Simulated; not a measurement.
# A Zn vacancy in rutile ZnF2, 71 atoms, charge −2

Aim: the barrier for an atom's jump, from a relaxed start and a climbing-image band; single points by other levels frame it (PBEsol and HSE06).

Program: unnamed code, PAW, plane waves. These are calculated values, not measurements.

### Step 1. The system as built

71 atoms (23 Zn, 48 F); a = 9.434 Å, b = 9.434 Å, c = 9.386 Å, α = 90.00°, β = 90.00°, γ = 90.00°. All atoms were shaken off their sites by about 0.02 Å along each axis. Defect site 1: (0.500, 0.500, 0.333).

Steps to follow: (2) PBEsol relaxation at the single k point (¼, ¼, ¼), on 1 × NVIDIA GB300 Max-Q with 8 threads of Arm Neoverse-V2; (3) HSE06 single point at the single k point (¼, ¼, ¼), on 1 × NVIDIA GB300 Max-Q with 8 threads of Arm Neoverse-V2; (4) PBEsol band at the single k point (¼, ¼, ¼), on 1 × NVIDIA GB300 Max-Q with 8 threads of Arm Neoverse-V2; (5) HSE06 single point at the single k point (¼, ¼, ¼), on 1 × NVIDIA GB300 Max-Q with 8 threads of Arm Neoverse-V2.

### Step 2. PBEsol relaxation in the fixed cell

Contents of in.yaml:

```yaml
crystal:
  lattice:
    - [9.434236, 0.000000, 0.000000]
    - [0.000000, 9.434236, 0.000000]
    - [0.000000, 0.000000, 9.385863]
  atoms:
    - { symbol: Zn, position: [0.002485, 0.000396, 0.999632] }
    - { symbol: Zn, position: [0.001091, 0.999763, 0.334138] }
    - { symbol: Zn, position: [0.005577, 0.001261, 0.665583] }
    - { symbol: Zn, position: [0.997030, 0.500811, 0.994984] }
    - { symbol: Zn, position: [0.997420, 0.500948, 0.333863] }
    - { symbol: Zn, position: [0.002990, 0.503659, 0.666095] }
    - { symbol: Zn, position: [0.496840, 0.000566, 0.001577] }
    - { symbol: Zn, position: [0.495330, 0.998994, 0.332365] }
    - { symbol: Zn, position: [0.504125, 0.000042, 0.668602] }
    - { symbol: Zn, position: [0.501824, 0.502605, 0.000198] }
    - { symbol: Zn, position: [0.500215, 0.497141, 0.666382] }
    - { symbol: Zn, position: [0.247776, 0.248176, 0.169446] }
    - { symbol: Zn, position: [0.250760, 0.247901, 0.500311] }
    - { symbol: Zn, position: [0.252798, 0.253538, 0.831795] }
    - { symbol: Zn, position: [0.250409, 0.750991, 0.164820] }
    - { symbol: Zn, position: [0.248362, 0.746071, 0.503331] }
    - { symbol: Zn, position: [0.249794, 0.750679, 0.833347] }
    - { symbol: Zn, position: [0.750120, 0.250034, 0.168699] }
    - { symbol: Zn, position: [0.749440, 0.250586, 0.502792] }
    - { symbol: Zn, position: [0.749590, 0.250513, 0.834232] }
    - { symbol: Zn, position: [0.750605, 0.750784, 0.168065] }
    - { symbol: Zn, position: [0.754356, 0.750117, 0.498285] }
    - { symbol: Zn, position: [0.749090, 0.750951, 0.833923] }
    - { symbol: F, position: [0.151461, 0.151674, 0.997699] }
    - { symbol: F, position: [0.149566, 0.151282, 0.334965] }
    - { symbol: F, position: [0.150997, 0.149441, 0.664481] }
    - { symbol: F, position: [0.147668, 0.652977, 0.998888] }
    - { symbol: F, position: [0.149977, 0.656107, 0.335566] }
    - { symbol: F, position: [0.153193, 0.649091, 0.666854] }
    - { symbol: F, position: [0.654107, 0.152975, 0.998483] }
    - { symbol: F, position: [0.653969, 0.150644, 0.334557] }
    - { symbol: F, position: [0.656878, 0.153226, 0.663654] }
    - { symbol: F, position: [0.654573, 0.651633, 0.000305] }
    - { symbol: F, position: [0.650985, 0.652550, 0.332478] }
    - { symbol: F, position: [0.656991, 0.653235, 0.665836] }
    - { symbol: F, position: [0.345406, 0.346707, 0.000222] }
    - { symbol: F, position: [0.352524, 0.347100, 0.331940] }
    - { symbol: F, position: [0.347905, 0.348337, 0.663735] }
    - { symbol: F, position: [0.347292, 0.848084, 0.000336] }
    - { symbol: F, position: [0.346070, 0.848715, 0.334362] }
    - { symbol: F, position: [0.348956, 0.848742, 0.670053] }
    - { symbol: F, position: [0.849624, 0.340890, 0.000413] }
    - { symbol: F, position: [0.847424, 0.347790, 0.335564] }
    - { symbol: F, position: [0.845261, 0.345339, 0.665123] }
    - { symbol: F, position: [0.844337, 0.847635, 0.001115] }
    - { symbol: F, position: [0.849736, 0.850003, 0.331793] }
    - { symbol: F, position: [0.849056, 0.848851, 0.665833] }
    - { symbol: F, position: [0.099643, 0.402357, 0.166039] }
    - { symbol: F, position: [0.097384, 0.403014, 0.500115] }
    - { symbol: F, position: [0.098183, 0.402475, 0.837166] }
    - { symbol: F, position: [0.099630, 0.897949, 0.163200] }
    - { symbol: F, position: [0.100220, 0.901125, 0.496625] }
    - { symbol: F, position: [0.095039, 0.904531, 0.831622] }
    - { symbol: F, position: [0.596979, 0.405401, 0.165131] }
    - { symbol: F, position: [0.598738, 0.403380, 0.496556] }
    - { symbol: F, position: [0.595842, 0.402892, 0.835453] }
    - { symbol: F, position: [0.591042, 0.903734, 0.166544] }
    - { symbol: F, position: [0.594641, 0.901338, 0.497193] }
    - { symbol: F, position: [0.600723, 0.906073, 0.832228] }
    - { symbol: F, position: [0.399349, 0.097227, 0.165976] }
    - { symbol: F, position: [0.402123, 0.100065, 0.502124] }
    - { symbol: F, position: [0.398810, 0.097359, 0.827828] }
    - { symbol: F, position: [0.403061, 0.597939, 0.167955] }
    - { symbol: F, position: [0.401177, 0.596709, 0.501683] }
    - { symbol: F, position: [0.402918, 0.596596, 0.833151] }
    - { symbol: F, position: [0.911340, 0.096929, 0.168221] }
    - { symbol: F, position: [0.903027, 0.098133, 0.497543] }
    - { symbol: F, position: [0.900108, 0.097530, 0.831455] }
    - { symbol: F, position: [0.902857, 0.600539, 0.168531] }
    - { symbol: F, position: [0.902785, 0.600188, 0.498845] }
    - { symbol: F, position: [0.898663, 0.597233, 0.832252] }
  symmetry: { detect: false }
kpoints:
  mp_grid: { grid: [1, 1, 1], shift: [0.25, 0.25, 0.25] }
hamiltonian:
  xc: pbesol
total_charge: -2
scf:
  occupations: { method: fermi_dirac, width: 0.01 }
relax:
  f_tol: 0.03
  max_steps: 80
  escape_saddle: false
  adjacent_minimum: "off"
output:
  forces: true
  eigenvalues: true
  populations: true
  charged_corrections: { epsilon: 9 }
```

Started as:

```
$ dft run in.yaml --threads 8 --pin off --max-ram 118750MiB --runs-dir r --events-out ev --progress --plain --backend cuda --devices 0,
```

Only the run's report was kept, not its log:

| item | value |
| --- | --- |
| plane waves | 16327 |
| k points | 1 |
| bands | 378 |
| electrons | 614 |
| SCF iterations of the last step | 4 |
| free energy (eV) | -113898.8556 |
| E at zero smearing (eV) | -113898.8556 |
| Fermi energy (eV) | 5.515 |
| largest force (eV/Å) | 0.013 on atom 55 |
| monopole term (eV) | 0.964 |

Wall time 5.1 s (1 × NVIDIA GB300 Max-Q with 8 threads of Arm Neoverse-V2, shared host); peak host memory 1.8 GiB.

Recorded steps of the relaxation:

| accepted step | energy change (eV) | largest force component (eV/Å) | SCF cycles |
| --- | --- | --- | --- |
| 1 | 0.000 | 2.163 | 8 |
| 2 | -1.243 | 1.354 | 6 |
| 3 | -1.811 | 0.221 | 7 |
| 4 | -1.872 | 0.009 | 7 |
| 5 | -1.872 | 0.009 | 4 |

Largest shifts, less the median shift:

| atom | shift (Å) | dx | dy | dz |
| --- | --- | --- | --- | --- |
| F55 | 0.254 | 0.078 | -0.096 | 0.222 |
| F63 | 0.237 | -0.095 | 0.087 | -0.198 |
| F54 | 0.227 | 0.097 | -0.113 | -0.172 |
| F64 | 0.210 | -0.080 | 0.096 | 0.169 |
| F29 | 0.126 | -0.091 | 0.079 | 0.037 |
| F44 | 0.122 | 0.107 | -0.024 | 0.053 |
| F37 | 0.119 | -0.104 | -0.056 | 0.012 |
| F32 | 0.112 | 0.004 | -0.090 | 0.067 |

The shell about the vacant site (Å):

| atom | before (Å) | after (Å) | own shift (Å) |
| --- | --- | --- | --- |
| F34 | 2.025 | 2.115 | 0.091 |
| F37 | 2.004 | 2.116 | 0.117 |
| F64 | 2.049 | 2.256 | 0.208 |
| F55 | 2.011 | 2.259 | 0.252 |
| F54 | 2.031 | 2.260 | 0.229 |
| F63 | 2.025 | 2.261 | 0.239 |
| Zn11 | 3.126 | 3.051 | 0.080 |
| Zn10 | 3.127 | 3.055 | 0.078 |

Top filled level 3.567 eV, lowest empty level 7.462 eV: 3.90 eV apart at the single k point (¼, ¼, ¼).

### Step 3. Single point with HSE06

Contents of in.yaml:

```yaml
crystal:
  lattice:
    - [9.434236, 0.000000, 0.000000]
    - [0.000000, 9.434236, 0.000000]
    - [0.000000, 0.000000, 9.385863]
  atoms:
    - { symbol: Zn, position: [0.999821, 0.000018, 0.000212] }
    - { symbol: Zn, position: [0.999848, 0.000031, 0.333068] }
    - { symbol: Zn, position: [0.999872, 0.000190, 0.665966] }
    - { symbol: Zn, position: [0.000368, 0.500236, 0.999500] }
    - { symbol: Zn, position: [0.000247, 0.500360, 0.333157] }
    - { symbol: Zn, position: [0.000287, 0.500057, 0.666829] }
    - { symbol: Zn, position: [0.500417, 0.000104, 0.999391] }
    - { symbol: Zn, position: [0.500183, 0.000346, 0.333094] }
    - { symbol: Zn, position: [0.500237, 0.000081, 0.666749] }
    - { symbol: Zn, position: [0.499851, 0.499985, 0.007804] }
    - { symbol: Zn, position: [0.499826, 0.500273, 0.658425] }
    - { symbol: Zn, position: [0.254812, 0.254723, 0.169570] }
    - { symbol: Zn, position: [0.255063, 0.255080, 0.496699] }
    - { symbol: Zn, position: [0.248710, 0.248539, 0.833156] }
    - { symbol: Zn, position: [0.251886, 0.748910, 0.166139] }
    - { symbol: Zn, position: [0.251632, 0.748726, 0.500021] }
    - { symbol: Zn, position: [0.252603, 0.747705, 0.833083] }
    - { symbol: Zn, position: [0.748753, 0.252018, 0.166063] }
    - { symbol: Zn, position: [0.748485, 0.251829, 0.499965] }
    - { symbol: Zn, position: [0.747431, 0.252960, 0.833033] }
    - { symbol: Zn, position: [0.744814, 0.744756, 0.169538] }
    - { symbol: Zn, position: [0.745134, 0.745058, 0.496673] }
    - { symbol: Zn, position: [0.751562, 0.751326, 0.833117] }
    - { symbol: F, position: [0.152042, 0.152172, 0.002130] }
    - { symbol: F, position: [0.147831, 0.148107, 0.333233] }
    - { symbol: F, position: [0.152032, 0.152316, 0.664141] }
    - { symbol: F, position: [0.143661, 0.657636, 0.995781] }
    - { symbol: F, position: [0.145571, 0.656690, 0.332988] }
    - { symbol: F, position: [0.143637, 0.657505, 0.670551] }
    - { symbol: F, position: [0.657438, 0.143848, 0.995670] }
    - { symbol: F, position: [0.656293, 0.145917, 0.332962] }
    - { symbol: F, position: [0.657393, 0.143748, 0.670568] }
    - { symbol: F, position: [0.654379, 0.654541, 0.996753] }
    - { symbol: F, position: [0.658644, 0.658327, 0.333277] }
    - { symbol: F, position: [0.654375, 0.654664, 0.669415] }
    - { symbol: F, position: [0.345645, 0.345390, 0.996924] }
    - { symbol: F, position: [0.341635, 0.341170, 0.332980] }
    - { symbol: F, position: [0.345560, 0.345598, 0.669434] }
    - { symbol: F, position: [0.342977, 0.856691, 0.995501] }
    - { symbol: F, position: [0.343859, 0.854834, 0.333193] }
    - { symbol: F, position: [0.342972, 0.856582, 0.670459] }
    - { symbol: F, position: [0.856707, 0.343004, 0.995502] }
    - { symbol: F, position: [0.854717, 0.343988, 0.333146] }
    - { symbol: F, position: [0.856729, 0.342821, 0.670516] }
    - { symbol: F, position: [0.847873, 0.847853, 0.002126] }
    - { symbol: F, position: [0.851997, 0.851891, 0.332951] }
    - { symbol: F, position: [0.848010, 0.847847, 0.664112] }
    - { symbol: F, position: [0.097462, 0.403260, 0.165343] }
    - { symbol: F, position: [0.097632, 0.403423, 0.500907] }
    - { symbol: F, position: [0.100523, 0.403930, 0.833196] }
    - { symbol: F, position: [0.099107, 0.901279, 0.164777] }
    - { symbol: F, position: [0.098922, 0.901165, 0.501429] }
    - { symbol: F, position: [0.097079, 0.903241, 0.833061] }
    - { symbol: F, position: [0.607344, 0.393495, 0.146565] }
    - { symbol: F, position: [0.607092, 0.393228, 0.519899] }
    - { symbol: F, position: [0.597601, 0.402571, 0.833119] }
    - { symbol: F, position: [0.596972, 0.902693, 0.165329] }
    - { symbol: F, position: [0.597174, 0.902946, 0.500877] }
    - { symbol: F, position: [0.596521, 0.899909, 0.833075] }
    - { symbol: F, position: [0.403235, 0.097268, 0.165129] }
    - { symbol: F, position: [0.403260, 0.097473, 0.501001] }
    - { symbol: F, position: [0.403951, 0.100298, 0.833089] }
    - { symbol: F, position: [0.393103, 0.607248, 0.146550] }
    - { symbol: F, position: [0.392795, 0.606933, 0.519431] }
    - { symbol: F, position: [0.402191, 0.597770, 0.833111] }
    - { symbol: F, position: [0.900937, 0.099101, 0.164812] }
    - { symbol: F, position: [0.900850, 0.099039, 0.501299] }
    - { symbol: F, position: [0.903020, 0.097235, 0.833111] }
    - { symbol: F, position: [0.902711, 0.596904, 0.165263] }
    - { symbol: F, position: [0.902886, 0.597002, 0.501080] }
    - { symbol: F, position: [0.900080, 0.596409, 0.833140] }
  symmetry: { detect: false }
kpoints:
  mp_grid: { grid: [1, 1, 1], shift: [0.25, 0.25, 0.25] }
hamiltonian:
  xc: hse06
total_charge: -2
scf:
  occupations: { method: fermi_dirac, width: 0.01 }
output:
  forces: true
  eigenvalues: true
  populations: true
  charged_corrections: { epsilon: 9 }
  eigenstates: { kpoints: [[0.25, 0.25, 0.25]], e_range: [-6.0, 6.0], localisation: true }
```

Started as:

```
$ dft run in.yaml --threads 8 --pin off --max-ram 118750MiB --runs-dir r --events-out ev --progress --plain --backend cuda --devices 0,
```

What it wrote:

```text
Pseudopotentials: kind: paw
Functional definition: HSE06
  parameter a = 0.25
  parameter omega = 0.11/bohr
  exchange = pbe_x - a*pbe_x_sr(omega) + a*exact_x_sr(omega)
  correlation = pbe_c
Crystal: 71 atoms, lattice volume = 835.387 Å³
Basis set: ecut = 420 eV, 16327 PW (Γ), exchange–correlation on 128×128×128 points (8 copies of the dense FFT grid, shifted against one another)
Bands: 378, of which v1, the nominal top of the filled ones, is band 307 counted from 1 (306 counted from 0)
Symmetry: 1 space group operations
k-points: 1
Non-local potential: Zn, projectors of the file, l = 0: 2, l = 1: 2, l = 2: 3, l = 3: 1
Non-local potential: F, projectors of the file, l = 0: 2, l = 1: 2, l = 2: 1
PAW form: soft (Blöchl's): semilocal exchange-correlation on the pseudo side does not see the compensation charge
PAW frozen core: Zn, regenerated for the run's functional, and the local potential with it (the file was generated under x = pbe(κ = 0.804, μ = 0.2195149727645171), c = pbe(β = 0.06672455060314922))
PAW frozen core: F, regenerated for the run's functional, and the local potential with it (the file was generated under x = pbe(κ = 0.804, μ = 0.2195149727645171), c = pbe(β = 0.06672455060314922))
PAW one-centre angular grid: Zn, 590 points (default); XC on 64 Gauss nodes
PAW one-centre angular grid: F, 110 points (default); XC on 64 Gauss nodes
Initial density: superposition of atomic densities (neutral atoms scaled as one to the charged cell's electrons: chi_scale 0, normalization atom), corrected by the library's trained network
Initial wavefunctions: pseudopotential atomic-orbital guess
Functional: x = pbe(κ = 0.804, μ = 0.2195149727645171), c = pbe(β = 0.06672455060314922), warm-up for x = pbe(κ = 0.804, μ = 0.2195149727645171) + 0.25 (exact − pbe) at short range (hse, ω = 0.20786987370883472 Å⁻¹), c = pbe(β = 0.06672455060314922); HSE06 as pw.x's `hse` composes it (authors' and Libxc's form: `xc: wpbeh`)
SCF iter   1: F=—  HF=-115156.652788 eV  |F-HF|=—  |Δ(HF+E_count)|=         —  Δρ=1.21e-2  dr2=7.11e-1  ethr=1.77e-3  ⟨swp⟩=18.0  Hψ=1743  notcnv=0
preconditioner: auto → none  [insulator: Δε(μ)=3.943 eV  Ē_g=16.144 eV  σ=0.010 eV  W_gap=1.00  n_scr=250 (ndim 8)  ℏωp=31.8 eV  f_vac=0.139  D(μ)=0.00/eV (n_scr^D=0)]
iter 2 solved again at ethr=3.84e-6 eV; its pass at ethr=1.16e-4 eV (dr2=2.36e-2 eV) is discarded
SCF iter   2: F=—  HF=-115156.419006 eV  |F-HF|=—  |Δ(HF+E_count)|=   2.34e-1  Δρ=2.41e-3  dr2=2.38e-2  ethr=3.84e-6  ⟨swp⟩=17.0  Hψ=2024  notcnv=0  defer=4
[... 2 lines left out ...]
SCF 1 stopped early in 4 iterations: F = -115156.402068 eV  dr2 = 7.38e-4
Initial density: handed on by an earlier stage of this run
Initial wavefunctions: those handed on with the density
Functional: x = pbe(κ = 0.804, μ = 0.2195149727645171) + 0.25 (exact − pbe) at short range (hse, ω = 0.20786987370883472 Å⁻¹), c = pbe(β = 0.06672455060314922); HSE06 as pw.x's `hse` composes it (authors' and Libxc's form: `xc: wpbeh`)
[... 1 line left out ...]
Frozen-core exchange: fock
[... 8 lines left out ...]
SCF 2 stopped early in 7 iterations: F = -115153.028456 eV  dr2 = 2.81e-5
  Residual-converged pass: ⟨swp⟩=3.0  Hψ=978  notcnv=0  max |occ|·‖R‖ = 4.9e-6 eV (tolerance 6.7e-6 eV)  dr2=2.82e-5  dr2_onsite=2.05e-6  max |Δocc| = 0.0e0
hybrid outer 1: dexx = +3.530e-1 eV, tail = 1.09e-3 eV
[... 3 lines left out ...]
SCF iter   3: F=—  HF=-115153.017506 eV  |F-HF|=—  |Δ(HF+E_count)|=   8.87e-7  Δρ=1.22e-5  dr2=5.39e-7  ethr=4.45e-10  ⟨swp⟩=6.0  Hψ=1001  notcnv=0
SCF iter   4: F=—  HF=-115153.017508 eV  |F-HF|=—  |Δ(HF+E_count)|=   2.12e-6  Δρ=9.29e-6  dr2=2.70e-7  ethr=6.76e-11  ⟨swp⟩=7.0  Hψ=1387  notcnv=0  defer=9
SCF iter   5: F=-115153.017508 eV  HF=-115153.017508 eV  |F-HF|=9.72e-9  |Δ(HF+E_count)|=   1.93e-8  Δρ=2.86e-6  dr2=1.89e-8  ethr=4.34e-11  ⟨swp⟩=7.0  Hψ=984  notcnv=0  defer=2
SCF 3 converged in 5 iterations: F = -115153.017508 eV  dr2 = 1.89e-8
[... 59 lines left out ...]
  atom  30  F     -0.01106059     0.00242266     0.00244973
  atom  31  F     -0.00731768    -0.01139034     0.00051083
  atom  32  F     -0.01090617     0.00225113    -0.00331703
  atom  33  F      0.00098726    -0.00005306    -0.00933885
  atom  34  F      0.02630577     0.03053290    -0.00038466
  atom  35  F      0.00143298     0.00007742     0.00662586
  atom  36  F     -0.00091454     0.00198535    -0.00678934
  atom  37  F     -0.02770752    -0.02615482    -0.00032953
  atom  38  F      0.00060048    -0.00054736     0.00772457
  atom  39  F      0.00936729    -0.00310733     0.00458852
  atom  40  F      0.01001521     0.01079343    -0.00148593
  atom  41  F      0.00832231    -0.00376964    -0.00141450
  atom  42  F     -0.00318259     0.00955520     0.00354946
  atom  43  F      0.01166851     0.00849210     0.00023581
  atom  44  F     -0.00337232     0.01236346    -0.00329698
  atom  45  F      0.02209813     0.02199302    -0.01919809
  atom  46  F     -0.00554720    -0.00502982     0.00131733
  atom  47  F      0.02007236     0.02341451     0.01960539
  atom  48  F      0.00427314    -0.00725566    -0.00482229
  atom  49  F      0.00221599    -0.00874247     0.00476372
  atom  50  F     -0.00055563    -0.00477115    -0.00081208
  atom  51  F     -0.01762350     0.01785086     0.00763463
  atom  52  F     -0.01553893     0.01768431    -0.00829878
  atom  53  F      0.00108115    -0.00304527     0.00069373
  atom  54  F      0.02465963    -0.02731610    -0.03202479
  atom  55  F      0.02428461    -0.02428828     0.02948792
  atom  56  F      0.02948641    -0.02863235    -0.00039856
  atom  57  F      0.00893081    -0.00285866    -0.00400488
  atom  58  F      0.00656472    -0.00479515     0.00266627
  atom  59  F      0.00622006     0.00071264    -0.00042676
  atom  60  F     -0.01018672     0.00508934    -0.00283461
  atom  61  F     -0.00789638     0.00174437     0.00517044
  atom  62  F     -0.00637410    -0.00061261    -0.00084550
  atom  63  F     -0.02440509     0.02410009    -0.03097538
  atom  64  F     -0.02428546     0.02764080     0.03371142
  atom  65  F     -0.02648926     0.02665440    -0.00022053
  atom  66  F      0.01855780    -0.01650795     0.00641416
  atom  67  F      0.01722775    -0.01728422    -0.00549416
  atom  68  F     -0.00405868    -0.00140469     0.00024763
  atom  69  F     -0.00202147     0.00839851    -0.00552531
  atom  70  F     -0.00506212     0.00849671     0.00320901
  atom  71  F     -0.00292035     0.00374587    -0.00108379
  max |Σ_I F_I| component: 8.34e-5 eV/Å
--- Charged-cell corrections in eV (Makov–Payne, q = -2.000 e, ε = 9.000) ---
  F (periodic)     = -115153.017506  (uncorrected; the corrections below are reported, never added to it)
  E_corr1          = +0.964002  (monopole, q²α_M/2εL)
  F Makov-Payne    = -115152.053505  (F + E_corr1; no measured alignment; for a localised charge, not one spread in a band: unchecked)
--- Band table (eV) ---
[... 1 line left out ...]
--- Löwdin populations: 71 sites ---
  site symbol       q [e]
     0     Zn     10.4038
     1     Zn     10.4044
     2     Zn     10.4038
     3     Zn     10.4030
     4     Zn     10.4016
     5     Zn     10.4030
     6     Zn     10.4030
     7     Zn     10.4016
     8     Zn     10.4030
     9     Zn     10.3937
    10     Zn     10.3937
    11     Zn     10.4031
    12     Zn     10.4030
    13     Zn     10.4023
    14     Zn     10.4017
    15     Zn     10.4017
    16     Zn     10.4038
    17     Zn     10.4017
    18     Zn     10.4017
    19     Zn     10.4038
    20     Zn     10.4030
    21     Zn     10.4030
    22     Zn     10.4023
    23      F      7.7504
    24      F      7.7539
    25      F      7.7504
    26      F      7.7516
    27      F      7.7510
    28      F      7.7516
    29      F      7.7516
    30      F      7.7510
    31      F      7.7516
    32      F      7.7514
    33      F      7.7406
    34      F      7.7514
    35      F      7.7515
    36      F      7.7407
    37      F      7.7514
    38      F      7.7516
    39      F      7.7509
    40      F      7.7516
    41      F      7.7516
    42      F      7.7510
    43      F      7.7516
    44      F      7.7505
    45      F      7.7540
    46      F      7.7504
    47      F      7.7506
    48      F      7.7505
    49      F      7.7509
    50      F      7.7490
    51      F      7.7491
    52      F      7.7515
    53      F      7.7572
    54      F      7.7572
    55      F      7.7528
    56      F      7.7506
    57      F      7.7506
    58      F      7.7509
    59      F      7.7506
    60      F      7.7505
    61      F      7.7510
    62      F      7.7572
    63      F      7.7571
    64      F      7.7528
    65      F      7.7490
    66      F      7.7490
    67      F      7.7514
    68      F      7.7505
    69      F      7.7506
    70      F      7.7510
  spilling = 0.004396 (of n_electrons = 614.000000)
```

It took 24 s on 1 × NVIDIA GB300 Max-Q with 8 threads of Arm Neoverse-V2, shared host; peak host memory 3.4 GiB.

At the single k point (¼, ¼, ¼) the filled levels end at 1.890 eV and the empty ones begin at 8.358 eV, a spacing of 6.47 eV.

Frontier states and how far they spread:

| level (eV) | spin | filling | atoms sharing it | main element | its share | largest atom |
| --- | --- | --- | --- | --- | --- | --- |
| -0.50 | both | 2.00 | 29.3 | F | 0.68 | – |
| -0.48 | both | 2.00 | 36.2 | F | 0.64 | – |
| -0.42 | both | 2.00 | 21.5 | F | 0.71 | F34 (0.13) |
| -0.35 | both | 2.00 | 13.2 | F | 0.73 | F37 (0.17) |
| -0.31 | both | 2.00 | 20.1 | F | 0.69 | F37 (0.13) |
| -0.14 | both | 2.00 | 20.4 | F | 0.64 | – |
| 0.00 | both | 2.00 | 15.1 | F | 0.64 | Zn10 (0.10) |
| 6.47 | both | 0.00 | 66.8 | F | 0.59 | – |

Forces by HSE06 reach 0.09 eV/Å at most on these atoms (on Zn11).

(Part 1 of 2 ends here.)
